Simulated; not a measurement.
**SrAg4Sb2: further runs on the relaxed cell**

An exercise on one series of results from a longer session: the logs are not shown, and one member is left open.

Computed with an electronic-structure code (DFT PBE, scalar-relativistic, plane waves, PAW, unless a step's input says otherwise).

**Starting point**

It takes space group R-3m (No. 166, trigonal). Conventional cell: a = 4.788 Å, b = 4.788 Å, c = 25.372 Å, α = 90.00°, β = 90.00°, γ = 120.00°. Sr (site symmetry -3m) has 6 Sb at 3.40 Å and 8 Ag at 3.62 to 3.77 Å as nearest neighbours. Around Ag (site symmetry 3m) lie 4 Sb at 2.85 to 3.21 Å and 6 Ag at 2.96 to 3.02 Å. Ag (site symmetry 3m) has 3 Sb at 2.82 Å and 3 Ag at 2.96 Å as nearest neighbours. Sb (site symmetry 3m) is surrounded by 7 Ag at 2.82 to 3.21 Å.

Structure file:

```
CELL_PARAMETERS angstrom
2.39383 1.38208 8.45744
-2.39383 1.38208 8.45744
0.00000 -2.76415 8.45744
ATOMIC_POSITIONS crystal
Sr 0.00000 0.00000 0.00000
Ag 0.14259 0.14259 0.14259
Ag 0.85741 0.85741 0.85741
Ag 0.43416 0.43416 0.43416
Ag 0.56584 0.56584 0.56584
Sb 0.25501 0.25501 0.25501
Sb 0.74499 0.74499 0.74499
```

This cell was relaxed beforehand with the same method: volume 23.98 Å³/atom, gap on the mesh none (metal).

Set-up of the first run:

input.yaml

```yaml
crystal:
  lattice:
    - [2.393827131, 1.3820767385, 8.4574417323]
    - [-2.393827131, 1.3820767385, 8.4574417323]
    - [0.0, -2.764153477, 8.4574417323]
  atoms:
    - { symbol: Sr, position: [0.0, 0.0, 0.0] }
    - { symbol: Ag, position: [0.1425862016, 0.1425862016, 0.1425862016] }
    - { symbol: Ag, position: [0.8574137984, 0.8574137984, 0.8574137984] }
    - { symbol: Ag, position: [0.4341609505, 0.4341609505, 0.4341609505] }
    - { symbol: Ag, position: [0.5658390495, 0.5658390495, 0.5658390495] }
    - { symbol: Sb, position: [0.2550122179, 0.2550122179, 0.2550122179] }
    - { symbol: Sb, position: [0.7449877821, 0.7449877821, 0.7449877821] }
basis:
  ecutwfc: 420
kpoints:
  mp_grid: { grid: [9, 9, 9] }
hamiltonian:
  xc: pbesol
scf:
  occupations: { method: gaussian, width: 0.1 }
output:
  forces: true
  stress: true
  eigenvalues: true
relax:
  adjacent_minimum: "off"
  f_tol: 0.005
  max_steps: 50
  cell: { stress_tol: 0.05 }
```

The run is started by

```bash
> dft run input.yaml --threads 2 --pin off --max-ram 5120MiB --backend cpu --events-out ev --progress --plain --runs-dir out
```

Among the steps run: The cell under PBEsol; The cell under PBE+D3(BJ); Relaxing with LDA; The cell under r2SCAN.

One of the session's tables, all rows but one given; the rest of the session is left out.

| functional | a (Å) | b (Å) | c (Å) | volume (Å³/atom) |
| --- | --- | --- | --- | --- |
| PBE | 8.898 | 8.898 | 8.898 | 23.98 |
| PBEsol | 8.709 | 8.709 | 8.709 | 22.46 |
| PBE+D3(BJ) | 8.649 | 8.649 | 8.649 | 22.54 |
| LDA | 8.601 | 8.601 | 8.601 | 21.60 |
| r2SCAN | ? | ? | ? | ? |

**Question.** Estimate the row for r2SCAN.

The run gave: a (Å): 8.878; b (Å): 8.878; c (Å): 8.878; volume (Å³/atom): 23.57. In the column «a (Å)» it lies between PBEsol (8.709) and PBE (8.898).

The volumes rise in the order LDA, PBEsol, PBE+D3(BJ), r2SCAN, PBE, over 11.0 %. r2SCAN comes nearest to the reported cell (+1.6 %). Spin-orbit coupling is left out for Sb.

Wall time of the runs with 7 atoms in the input, where recorded: PBE+D3(BJ) cell relaxation, 77 s; PBE cell relaxation, 86 s; LDA cell relaxation, 87 s; PBEsol cell relaxation, 89 s; r2SCAN cell relaxation, 2.3 min. They ran on 2 threads of Intel Xeon 6975P-C (Granite Rapids). Each time covers all that its run computed. The hosts were shared, so the times are rough. The program was a development build.
